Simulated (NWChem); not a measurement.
Species: C5H6, triplet; SMILES of the neutral closed-shell parent C1=CC=CC1

```xyz
11

C      0.0000     0.6800     1.0614
C      0.0000     1.1667    -0.3163
C      0.0000     0.0000    -1.2788
C      0.0000    -1.1667    -0.3163
C      0.0000    -0.6800     1.0614
H      0.0000     1.3204     1.9362
H      0.0000     2.2093    -0.6121
H      0.8762     0.0000    -1.9587
H     -0.8762     0.0000    -1.9587
H      0.0000    -2.2093    -0.6121
H      0.0000    -1.3204     1.9362
```
Atoms are numbered in this order, from 1.

Program: NWChem. Spin-unrestricted. In the optimisation the excess spin sits in a2 and b1 (C2v, its own frame). Coordinates come from a B3LYP/6-31G* (spherical d), spin-unrestricted optimisation. The spin multiplicity was typed, not searched, and may not be the lowest. No stability test was run on the SCF state.

### Question
Taking B3LYP/def2-TZVPP as the yardstick, which of these has the fewest basis functions while keeping “dipole (D)” within 0.05 D of it: B3LYP/def2-SVP; B3LYP/def2-SVPD; B3LYP/def2-TZVP?

### Answer
B3LYP/def2-SVPD.
```
level             basis functions  dipole (D)  relative time (rough)
----------------  ---------------  ----------  ---------------------
B3LYP/def2-SVP                100        0.02                      1
B3LYP/def2-SVPD               148        0.10                      3
B3LYP/def2-TZVP               191        0.08                      3
B3LYP/def2-TZVPP              239        0.08                      5
```

The yardstick is one finite set, not the basis-set limit.
